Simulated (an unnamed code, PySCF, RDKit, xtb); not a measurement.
**Which structure has the formula [AlGeNH7]+?**

Only the formula [AlGeNH7]+ is given (charge +1). Aim: find the structure of lowest free energy at 298.15 K, then its properties.

Plan: many cheap relaxations first (GFN2-xTB), then density-functional screening, relaxation at B3LYP-D3(BJ)/def2-SVP, vibrations and a final energy. The numbers are computed, not measured.

7 further runs of the same task are left out: 7 set aside as unsound or not needed.

### Step 1. Drawing up candidates

A program enumerates the bonding patterns with one Lewis structure each (two rings at most, one unusual centre or charged pair), with their diastereomers. O–O, O–halogen and N–halogen bonds and N–N–N chains are not drawn. That gives 6 candidates.

| label | SMILES | spin |
| --- | --- | --- |
| c299 | [AlH2][NH2+][GeH3] | singlet |
| c335 | [NH3+][GeH+][AlH3-] | singlet |
| c538 | [NH3+][AlH][GeH3] | singlet |
| c743 | [NH3+][GeH2][AlH2] | singlet |
| c771 | [AlH3-][NH2+][GeH2+] | singlet |
| c984 | [NH3+][AlH2-][GeH2+] | singlet |

Candidates are built by distance geometry, with a force field where one applies, in up to four conformers (letters a to d). 2 starts with atoms placed at random are added, to find patterns that the rules miss.

### Step 2. Search with GFN2-xTB

All 8 starts are relaxed the same way. One of them, c743a (enumerated, embedded by distance geometry and UFF), in full:

Contents of start.xyz:

```xyz
10
c743a
Al     1.715536    -0.232925    -1.064505
Ge    -0.430079    -1.061774    -0.209661
N     -1.402849    -1.805617    -1.564287
H     -2.321643    -2.138279    -1.262279
H     -0.823245    -2.627947    -1.965879
H     -1.541571    -1.116339    -2.351454
H     -0.210376    -2.030911     0.925819
H     -1.234770     0.215093     0.336550
H      2.727691    -1.256571    -1.714569
H      2.092262     1.322855    -0.977713
```

On the command line:

```console
$ xtb start.xyz --gfn 2 --opt --chrg 1
```

The program printed, cut to the lines that bear on the results:

```text
* xtb version 6.7.1
[...]
          :  # basis functions                  31          :
[...]
          :  # electrons                        18          :
[...]
          :  Hamiltonian                  GFN2-xTB          :
[...]
          :  net charge                          1          :
          :  unpaired electrons                  0          :
[...]
   *** convergence criteria satisfied after 13 iterations ***
[...]
   *** GEOMETRY OPTIMIZATION CONVERGED AFTER 38 ITERATIONS ***
[...]
   *** convergence criteria satisfied after 3 iterations ***
[...]
         ::                     SUMMARY                     ::
         :::::::::::::::::::::::::::::::::::::::::::::::::::::
         :: total energy              -9.050557600389 Eh    ::
         :: gradient norm              0.000745780316 Eh/a0 ::
         :: HOMO-LUMO gap              3.424832031825 eV    ::
         ::.................................................::
         :: SCC energy                -9.128469833257 Eh    ::
         :: -> isotropic ES            0.109006773287 Eh    ::
         :: -> anisotropic ES         -0.004502790456 Eh    ::
         :: -> anisotropic XC         -0.007593320247 Eh    ::
         :: -> dispersion             -0.003737094882 Eh    ::
         :: repulsion energy           0.077912232867 Eh    ::
         :: add. restraining           0.000000000000 Eh    ::
         :: total charge               1.000000000000 e     ::
         :::::::::::::::::::::::::::::::::::::::::::::::::::::
[...]
         9        2.0000           -0.5665386             -15.4163 (HOMO)
        10                         -0.4406784             -11.9915 (LUMO)
[...]
     #   Z          covCN         q      C6AA      α(0)
     1  13          2.642     0.471    91.656    19.549
     2  32          3.437     0.156   173.420    23.887
     3   7          3.305    -0.274    27.079     7.729
     4   1          0.859     0.256     0.860     1.453
     5   1          0.860     0.244     0.908     1.493
     6   1          0.860     0.235     0.944     1.522
     7   1          0.927     0.037     2.492     2.469
     8   1          0.908     0.005     2.980     2.700
     9   1          0.883    -0.051     4.128     3.181
    10   1          0.883    -0.078     4.873     3.455
[...]
     #   Z sym  total        # sym  WBO       # sym  WBO       # sym  WBO
 ---------------------------------------------------------------------------
     1  13      2.835 --     9      0.894    10      0.876     2      0.694
                             8      0.201     7      0.125
     2  32      3.038 --     7      0.818     8      0.765     1      0.694
                             3      0.635
     3   7      3.488 --     6      0.931     5      0.926     4      0.918
                             2      0.635
     4   1      0.934 --     3      0.918
     5   1      0.941 --     3      0.926
     6   1      0.945 --     3      0.931
     7   1      0.999 --     2      0.818     1      0.125
     8   1      1.000 --     2      0.765     1      0.201
     9   1      0.994 --     1      0.894
    10   1      0.994 --     1      0.876
[...]
molecular dipole:
                 x           y           z       tot (Debye)
 q only:       -0.665      -2.598      -2.341
   full:       -0.697      -2.730      -2.574       9.701
molecular quadrupole (traceless):
[...]
          | TOTAL ENERGY               -9.050557600389 Eh   |
          | GRADIENT NORM               0.000745780316 Eh/α |
          | HOMO-LUMO GAP               3.424832031825 eV   |
           -------------------------------------------------
[...]
```

### Step 3. What the search left

8 of the 8 relaxations converged. 8 distinct structures remain:

| label | start | SMILES after | spin | energy (kcal/mol) | note |
| --- | --- | --- | --- | --- | --- |
| c984a | drawn | [NH3][AlH]12[H][Ge]([H]1)[H]2 ‡ | singlet | 0.0 | H-bridged |
| c335a | drawn | [NH3][Ge]1[H][AlH2][H]1 ‡ | singlet | 9.0 | H-bridged |
| c940 | random | [H][H].[NH2]1[AlH3][Ge]1 ‡ | singlet | 16.3 | fell apart |
| c299a | drawn | [AlH2][NH2+][GeH3] | singlet | 21.8 |  |
| c771a | drawn | [AlH2][NH2+][GeH3] | singlet | 22.0 | bonds changed |
| c639 | random | [AlH2][NH][Ge].[H][H].[H][H] ‡ | singlet | 25.6 | fell apart |
| c538a | drawn | [NH3+][AlH][GeH3] | singlet | 27.8 |  |
| c743a | drawn | [NH3+][GeH2][AlH2] | singlet | 32.3 |  |

‡ marks the bonded skeleton alone, with all bonds drawn single: no Lewis structure was assigned that passes a check against the bond lengths.

### Step 4. Single points on the low minima

A choice of the minima (the low ones first, few conformers of a pattern, up to a cap) and the lowest that fell apart get a single point at r2SCAN-D4/def2-SVP on the tight-binding geometry, and one at HF/STO-3G for comparison. The lowest singlets are also tried as triplets at the same geometry (label ending in t). The first, c984a:

Contents of input.yaml:

```yaml
crystal:
  periodic: [false, false, false]
  atoms:
    - {symbol: Al, position_ang: [0.125540, -1.179020, -0.459872]}
    - {symbol: Ge, position_ang: [2.483333, -1.605045, -1.307100]}
    - {symbol: N, position_ang: [-1.521587, -0.724102, -1.527420]}
    - {symbol: H, position_ang: [-1.475896, -0.646653, -2.549502]}
    - {symbol: H, position_ang: [-1.891150, 0.168860, -1.176320]}
    - {symbol: H, position_ang: [-2.246819, -1.420557, -1.312320]}
    - {symbol: H, position_ang: [-0.623278, -1.140546, 0.871128]}
    - {symbol: H, position_ang: [0.750357, -2.425910, -1.492961]}
    - {symbol: H, position_ang: [1.237045, -0.136188, -1.293308]}
    - {symbol: H, position_ang: [1.807118, -1.599613, 0.296381]}
basis:
  gaussian:
    orbitals: def2-SVP
total_charge: 1
hamiltonian:
  xc: r2scan
  dispersion: d4
scf:
  lower_state_search: off
```

On the command line:

```console
$ dft run input.yaml --threads 2 --pin off --max-ram 4350MiB --events-out events.jsonl --progress --plain --runs-dir runs
```

The program printed, cut to the lines that bear on the results:

```text
Warning: RAYON_NUM_THREADS=2 ignored (pool sized by the plan → 2); use --threads N
Functional definition: r2SCAN
  name "r2SCAN"
[...]
1122 factors; their error is unknown
[...]
mean field -64700.80461260 eV, -2377.7107137326 hartree, gradient 3.1e-6 eV, S^2 0.000000; 0 other end points of the search recorded, 0 dependent functions left out
reference -64700.80462391 eV, -2377.7107141482 hartree; 29, 29 occupied and 70, 70 virtual orbitals, 1122 factors
Total energy: -64700.84212025 eV, -2377.7120921133 hartree
Checks for a lower state left out: stability, starts, cluster_reference, orbital_swaps, neighbouring_geometries, increment
```

Wall time 1.9 s (2 threads of Arm Neoverse V1, shared host).

Relative energies in kcal/mol, each column from its lowest structure that stays in one piece:

| label | SMILES | spin | GFN2-xTB | HF/STO-3G | r2SCAN-D4/def2-SVP |
| --- | --- | --- | --- | --- | --- |
| c538a | [NH3+][AlH][GeH3] | singlet | 27.8 | 4.6 | 0.0 |
| c984a | [NH3][AlH]12[H][Ge]([H]1)[H]2 ‡ | singlet | 0.0 | 89.9 | 2.7 |
| c771a | [AlH2][NH2+][GeH3] | singlet | 22.0 | 0.0 | 4.3 |
| c299a | [AlH2][NH2+][GeH3] | singlet | 21.8 | 1.4 | 4.9 |
| c335a | [NH3][Ge]1[H][AlH2][H]1 ‡ | singlet | 9.0 | 126.1 | 26.0 |
| c940 | [H][H].[NH2]1[AlH3][Ge]1 ‡ | singlet | 16.3 | 109.1 | 29.0 |
| c538at | [NH3+][AlH][GeH3] | triplet | – | – | 90.0 |
| c984at | [NH3][AlH]12[H][Ge]([H]1)[H]2 ‡ | triplet | – | – | 102.0 |
| c771at | [AlH2][NH2+][GeH3] | triplet | – | – | 120.7 |

‡ marks the bonded skeleton alone, with all bonds drawn single: no Lewis structure was assigned that passes a check against the bond lengths.

### Step 5. Relaxing the best candidates

4 candidates are relaxed at B3LYP-D3(BJ)/def2-SVP (chosen among the lowest in one piece). The first, c538a:

Contents of input.yaml:

```yaml
crystal:
  periodic: [false, false, false]
  atoms:
    - {symbol: Al, position_ang: [-0.023062, -1.906184, -0.701694]}
    - {symbol: Ge, position_ang: [1.167817, -0.008137, 0.149071]}
    - {symbol: N, position_ang: [-1.430001, -1.708364, -2.181959]}
    - {symbol: H, position_ang: [-1.777406, -2.661261, -2.373751]}
    - {symbol: H, position_ang: [-1.099048, -1.341206, -3.082119]}
    - {symbol: H, position_ang: [-2.258397, -1.148022, -1.947836]}
    - {symbol: H, position_ang: [-0.229596, -3.422412, -0.618637]}
    - {symbol: H, position_ang: [2.160971, -0.230528, 1.242156]}
    - {symbol: H, position_ang: [1.884233, 0.673874, -0.986005]}
    - {symbol: H, position_ang: [0.172962, 1.010848, 0.638540]}
basis:
  gaussian: {orbitals: def2-SVP}
total_charge: 1
hamiltonian: {xc: {name: B3LYP}, dispersion: d3bj}
scf: {lower_state_search: off}
relax: {f_tol: 0.003}
```

On the command line:

```console
$ dft run input.yaml --threads 2 --pin off --max-ram 4350MiB --events-out events.jsonl --progress --plain --runs-dir runs
```

The program printed, cut to the lines that bear on the results:

```text
Warning: RAYON_NUM_THREADS=2 ignored (pool sized by the plan → 2); use --threads N
[...]
Functional definition: B3LYP
  name "B3LYP"
[...]
1053 factors; integrals over basis functions are off by at most 3.4e-4 eV
[...]
mean field -64704.72361446 eV, -2377.8547343944 hartree, gradient 1.6e-6 eV, S^2 0.000000; 0 other end points of the search recorded, 0 dependent functions left out
[...]
reference -64704.72387867 eV, -2377.8547441041 hartree; 29, 29 occupied and 70, 70 virtual orbitals, 1053 factors
relax step   1: F+E_penalty+E_count = -64705.02958526 eV  Δ(F+E_penalty+E_count) = +0.000e0 eV  max|allowed force component| = 6.414e-1 eV/Å  Δτ_max = 0.0000 Å  (14 SCF iters, accepted)
[...]
relax step   3: F+E_penalty+E_count = -64705.22864417 eV  Δ(F+E_penalty+E_count) = -1.535e-2 eV  max|allowed force component| = 1.970e-1 eV/Å  Δτ_max = 0.0676 Å  (17 SCF iters, accepted)
[...]
Atom 1 at     1.103266     0.030982     0.074718 Å, force     0.001422     0.001030    -0.000277 eV/Å
Atom 2 at    -1.380741    -1.672537    -2.140057 Å, force     0.000399     0.001574    -0.000293 eV/Å
Atom 3 at    -1.842532    -2.524169    -2.486464 Å, force     0.000220    -0.000450    -0.000173 eV/Å
Atom 4 at    -0.967366    -1.212376    -2.963218 Å, force    -0.000091    -0.000116    -0.000156 eV/Å
Atom 5 at    -2.134488    -1.040807    -1.834550 Å, force     0.000003    -0.000882     0.000101 eV/Å
Atom 6 at    -0.111412    -3.596788    -0.452141 Å, force     0.000768     0.000047    -0.000305 eV/Å
Atom 7 at     2.097775    -0.307099     1.190995 Å, force    -0.000185    -0.000043    -0.000403 eV/Å
Atom 8 at     1.813691     0.632701    -1.151114 Å, force     0.000347     0.000385     0.000240 eV/Å
Atom 9 at     0.008214     0.994388     0.566952 Å, force     0.000019    -0.000725    -0.000124 eV/Å
Dipole moment:    -1.145702    -0.703204    -1.038150 e Å
Checks for a lower state left out: stability, starts, cluster_reference, orbital_swaps, neighbouring_geometries, increment
```

It took 17 s on 2 threads of Arm Neoverse V1, shared host.

Energy change by step (eV): 0.0000, -0.1837, -0.1991, -0.2027, -0.2035, -0.2039, -0.2041, -0.2041, -0.2041.

After the run. Bond lengths: Al1–Ge2 2.474 Å, Al1–N3 2.041 Å, N3–H4 1.029 Å, N3–H5 1.030 Å, N3–H6 1.030 Å, Al1–H7 1.569 Å, Ge2–H8 1.533 Å, Ge2–H9 1.539 Å, Ge2–H10 1.539 Å. Some angles: Ge2–Al1–N3 111.4°, Al1–Ge2–H8 109.1°, Al1–Ge2–H9 107.4°, Al1–Ge2–H10 107.4°, Ge2–Al1–H7 144.7°, N3–Al1–H7 103.9°, Al1–N3–H4 113.0°, Al1–N3–H5 113.0°, Al1–N3–H6 112.8°, H8–Ge2–H9 111.5°.

### Step 6. After refinement

| label | spin | r2SCAN-D4/def2-SVP (kcal/mol) | B3LYP-D3(BJ)/def2-SVP, relaxed (kcal/mol) | time | note |
| --- | --- | --- | --- | --- | --- |
| c984a | singlet | 2.7 | 0.0 | 17 s | H-bridged |
| c538a | singlet | 0.0 | 0.6 | 17 s |  |
| c771a | singlet | 4.3 | 4.2 | 68 s |  |
| c299a | singlet | 4.9 | 4.2 | 93 s | same minimum as c771a |

c984a: Bond lengths: Al1–N3 2.034 Å, N3–H4 1.027 Å, N3–H5 1.029 Å, N3–H6 1.029 Å, Al1–H7 1.561 Å, Al1–H8 1.760 Å, Al1–H9 1.760 Å, Ge2–H10 1.645 Å. Some angles: N3–Al1–H7 102.9°, N3–Al1–H8 94.9°, N3–Al1–H9 94.9°, Al1–N3–H4 115.4°, Al1–N3–H5 111.4°. H8 bridges Al1 and Ge2 (1.760 and 1.772 Å); H9 bridges Al1 and Ge2 (1.760 and 1.772 Å).

c538a: Bond lengths: Al1–Ge2 2.474 Å, Al1–N3 2.041 Å, N3–H4 1.029 Å, N3–H5 1.030 Å, N3–H6 1.030 Å, Al1–H7 1.569 Å, Ge2–H8 1.533 Å, Ge2–H9 1.539 Å, Ge2–H10 1.539 Å. Some angles: Ge2–Al1–N3 111.4°, Al1–Ge2–H8 109.1°, Al1–Ge2–H9 107.4°, Al1–Ge2–H10 107.4°, Ge2–Al1–H7 144.7°, N3–Al1–H7 103.9°, Al1–N3–H4 113.0°, Al1–N3–H5 113.0°, Al1–N3–H6 112.8°, H8–Ge2–H9 111.5°.

c771a: Bond lengths: Al1–N3 1.957 Å, Ge2–N3 2.008 Å, Al1–H4 1.561 Å, Ge2–H5 1.529 Å, Al1–H6 1.561 Å, N3–H7 1.029 Å, N3–H8 1.029 Å, Ge2–H9 1.529 Å, Ge2–H10 1.527 Å. Some angles: Al1–N3–Ge2 117.3°, Al1–N3–H7 110.4°, Al1–N3–H8 110.4°, Ge2–N3–H7 106.2°, Ge2–N3–H8 106.2°, N3–Al1–H4 110.6°, N3–Al1–H6 110.6°, N3–Ge2–H5 102.0°, N3–Ge2–H9 102.0°, N3–Ge2–H10 103.5°.

c299a: Bond lengths: Al1–N3 1.957 Å, Ge2–N3 2.008 Å, Al1–H4 1.561 Å, Al1–H5 1.561 Å, N3–H6 1.029 Å, N3–H7 1.029 Å, Ge2–H8 1.527 Å, Ge2–H9 1.529 Å, Ge2–H10 1.529 Å. Some angles: Al1–N3–Ge2 117.3°, Al1–N3–H6 110.5°, Al1–N3–H7 110.4°, Ge2–N3–H6 106.2°, Ge2–N3–H7 106.2°, N3–Al1–H4 110.6°, N3–Al1–H5 110.6°, N3–Ge2–H8 103.4°, N3–Ge2–H9 102.0°, N3–Ge2–H10 102.0°.

### Step 7. Vibrations and thermal terms

The lowest few in one piece go on as finalists. Harmonic vibrations at B3LYP-D3(BJ)/def2-SVP test each finalist and give the zero-point energy and the thermal terms. The first, c984a:

Contents of input.yaml:

```yaml
crystal:
  periodic: [false, false, false]
  atoms:
    - {symbol: Al, position_ang: [0.056561, -1.170507, -0.347313]}
    - {symbol: Ge, position_ang: [2.316995, -1.564356, -1.392577]}
    - {symbol: "N", position_ang: [-1.527104, -0.721518, -1.542639]}
    - {symbol: H, position_ang: [-1.322028, -0.676765, -2.548380]}
    - {symbol: H, position_ang: [-1.942771, 0.185506, -1.290953]}
    - {symbol: H, position_ang: [-2.287491, -1.405907, -1.432008]}
    - {symbol: H, position_ang: [-0.572498, -1.162926, 1.080970]}
    - {symbol: H, position_ang: [0.738043, -2.366602, -1.444555]}
    - {symbol: H, position_ang: [1.207475, -0.190375, -1.249424]}
    - {symbol: H, position_ang: [1.977481, -1.635323, 0.215585]}
basis:
  gaussian:
    orbitals: def2-SVP
phonons: {}
magnetization:
  spin_polarized: false
scf:
  lower_state_search: off
hamiltonian:
  xc: {name: B3LYP}
  dispersion: d3bj
total_charge: 1
```

On the command line:

```console
$ dft run input.yaml --threads 2 --pin off --max-ram 4350MiB --events-out events.jsonl --progress --plain --runs-dir runs
```

The program printed, cut to the lines that bear on the results:

```text
Warning: RAYON_NUM_THREADS=2 ignored (pool sized by the plan → 2); use --threads N
[... 2 set-up lines as earlier in the session ...]
[...]
1058 factors; integrals over basis functions are off by at most 4.6e-4 eV
[...]
mean field -64704.90882584 eV, -2377.8615407871 hartree, gradient 2.2e-6 eV, S^2 0.000000; 0 other end points of the search recorded, 0 dependent functions left out
[...]
reference -64704.90907591 eV, -2377.8615499771 hartree; 29, 29 occupied and 70, 70 virtual orbitals, 1058 factors
[...]
1058 factors; integrals over basis functions are off by at most 4.6e-4 eV
mean field -64704.90880869 eV, -2377.8615401568 hartree, gradient 2.9e-6 eV, S^2 0.000000; 0 other end points of the search recorded, 0 dependent functions left out
[...]
reference -64704.90905878 eV, -2377.8615493475 hartree; 29, 29 occupied and 70, 70 virtual orbitals, 1058 factors
[...]
Atom 3 at    -1.322028    -0.676765    -2.548380 Å, force     0.000025     0.000016     0.000004 eV/Å
Atom 4 at    -1.942771     0.185506    -1.290953 Å, force     0.000173    -0.000210     0.000188 eV/Å
Atom 5 at    -2.287491    -1.405907    -1.432008 Å, force     0.000303     0.000067     0.000122 eV/Å
Atom 6 at    -0.572498    -1.162926     1.080970 Å, force     0.000098     0.000012    -0.000057 eV/Å
Atom 7 at     0.738043    -2.366602    -1.444555 Å, force    -0.000082    -0.000033     0.000011 eV/Å
Atom 8 at     1.207475    -0.190375    -1.249424 Å, force    -0.000058     0.000025     0.000019 eV/Å
Atom 9 at     1.977481    -1.635323     0.215585 Å, force     0.000010     0.000018    -0.000332 eV/Å
Dipole moment:    -1.303920     0.308913    -0.307228 e Å
Vibrations: 94.81 142.04 244.03 306.06 424.80 461.84 518.63 585.89 669.33 782.56 930.37 1036.65 1160.58 1241.42 1333.89 1444.42 1531.87 1619.22 1620.86 1773.64 2031.64 3409.12 3495.11 3512.17 cm⁻¹, zero-point energy 1.882760 eV
Checks for a lower state left out: stability, starts, cluster_reference, orbital_swaps, neighbouring_geometries, increment
```

It took 96 s on 2 threads of Arm Neoverse V1, shared host.

### Step 8. c538a is a saddle point: moving off it

The lowest mode of c538a is imaginary, 55i cm⁻¹. The structure is pushed 0.25 Å along it and relaxed again.

Contents of input.yaml:

```yaml
crystal:
  periodic: [false, false, false]
  atoms:
    - {symbol: Al, position_ang: [-0.026190, -2.045080, -0.651549]}
    - {symbol: Ge, position_ang: [1.113297, 0.030981, 0.069352]}
    - {symbol: "N", position_ang: [-1.368852, -1.683727, -2.139552]}
    - {symbol: H, position_ang: [-1.662379, -2.551527, -2.657696]}
    - {symbol: H, position_ang: [-1.015194, -0.996627, -2.881582]}
    - {symbol: H, position_ang: [-2.273107, -1.253001, -1.760233]}
    - {symbol: H, position_ang: [-0.158382, -3.595010, -0.416341]}
    - {symbol: H, position_ang: [2.123061, -0.313018, 1.162720]}
    - {symbol: H, position_ang: [1.785119, 0.629550, -1.158446]}
    - {symbol: H, position_ang: [0.013894, 0.984177, 0.590580]}
basis:
  gaussian: {orbitals: def2-SVP}
total_charge: 1
relax: {f_tol: 0.003}
scf: {lower_state_search: "off"}
hamiltonian: {xc: {name: B3LYP}, dispersion: d3bj}
```

On the command line:

```console
$ dft run input.yaml --threads 2 --pin off --max-ram 4350MiB --events-out events.jsonl --progress --plain --runs-dir runs
```

The program printed, cut to the lines that bear on the results:

```text
Warning: RAYON_NUM_THREADS=2 ignored (pool sized by the plan → 2); use --threads N
[...]
[... 2 set-up lines as earlier in the session ...]
[...]
1059 factors; integrals over basis functions are off by at most 2.7e-4 eV
[...]
mean field -64704.84535001 eV, -2377.8592080933 hartree, gradient 1.3e-6 eV, S^2 0.000000; 0 other end points of the search recorded, 0 dependent functions left out
[...]
reference -64704.84561974 eV, -2377.8592180057 hartree; 29, 29 occupied and 70, 70 virtual orbitals, 1059 factors
relax step   1: F+E_penalty+E_count = -64705.15437693 eV  Δ(F+E_penalty+E_count) = +0.000e0 eV  max|allowed force component| = 1.234e0 eV/Å  Δτ_max = 0.0000 Å  (14 SCF iters, accepted)
[...]
relax step   9: F+E_penalty+E_count = -64705.23718829 eV  Δ(F+E_penalty+E_count) = -8.220e-4 eV  max|allowed force component| = 6.423e-2 eV/Å  Δτ_max = 0.0408 Å  (17 SCF iters, accepted)
[...]
Atom 1 at     1.159865     0.024027     0.047775 Å, force    -0.000891     0.000722    -0.001211 eV/Å
Atom 2 at    -1.373146    -1.677403    -2.158929 Å, force    -0.002567     0.002854    -0.002007 eV/Å
Atom 3 at    -1.168580    -2.331465    -2.928229 Å, force    -0.000277    -0.001148     0.000535 eV/Å
Atom 4 at    -1.342848    -0.734116    -2.566449 Å, force     0.001388    -0.000217     0.000234 eV/Å
Atom 5 at    -2.358615    -1.857158    -1.918019 Å, force     0.000943    -0.001418     0.000281 eV/Å
Atom 6 at    -0.428610    -3.489068    -0.205753 Å, force    -0.000233     0.000671    -0.000701 eV/Å
Atom 7 at     2.218613    -0.359091     1.087812 Å, force    -0.000782     0.000203    -0.000964 eV/Å
Atom 8 at     1.801797     0.562845    -1.243554 Å, force    -0.000023     0.000523     0.001691 eV/Å
Atom 9 at     0.164869     1.056432     0.607190 Å, force     0.001586    -0.000329    -0.000030 eV/Å
Dipole moment:    -1.156392    -0.709855    -1.038066 e Å
Checks for a lower state left out: stability, starts, cluster_reference, orbital_swaps, neighbouring_geometries, increment
```

It took 59 s on 2 threads of Arm Neoverse V1, shared host.

The energy changes by -0.17 kcal/mol.

### Step 9. Thermal terms of the finalists

At 298.15 K and 1 atm, ideal gas, rigid rotor and harmonic oscillator:

| label | SMILES | spin | point group | lowest mode (cm⁻¹) | zero-point (kcal/mol) | G − E (kcal/mol) |
| --- | --- | --- | --- | --- | --- | --- |
| c984a | [NH3][AlH]1[H][GeH][H]1 ‡ | singlet | Cs | 95 | 43.4 | 24.2 |
| c538a | [NH3+][AlH][GeH3] | singlet | C1 | 11i | 43.0 | 23.1 |
| c771a | [AlH2][NH2+][GeH3] | singlet | Cs | 23 | 41.0 | 20.8 |

Chiral structures get −RT ln 2 for their mirror image.

‡ marks the bonded skeleton alone, with all bonds drawn single: no Lewis structure was assigned that passes a check against the bond lengths.

c538a keeps an imaginary mode, a small one that points to a nearly free motion; the harmonic terms are rough for it.

(Continued in part 2 of 2.)
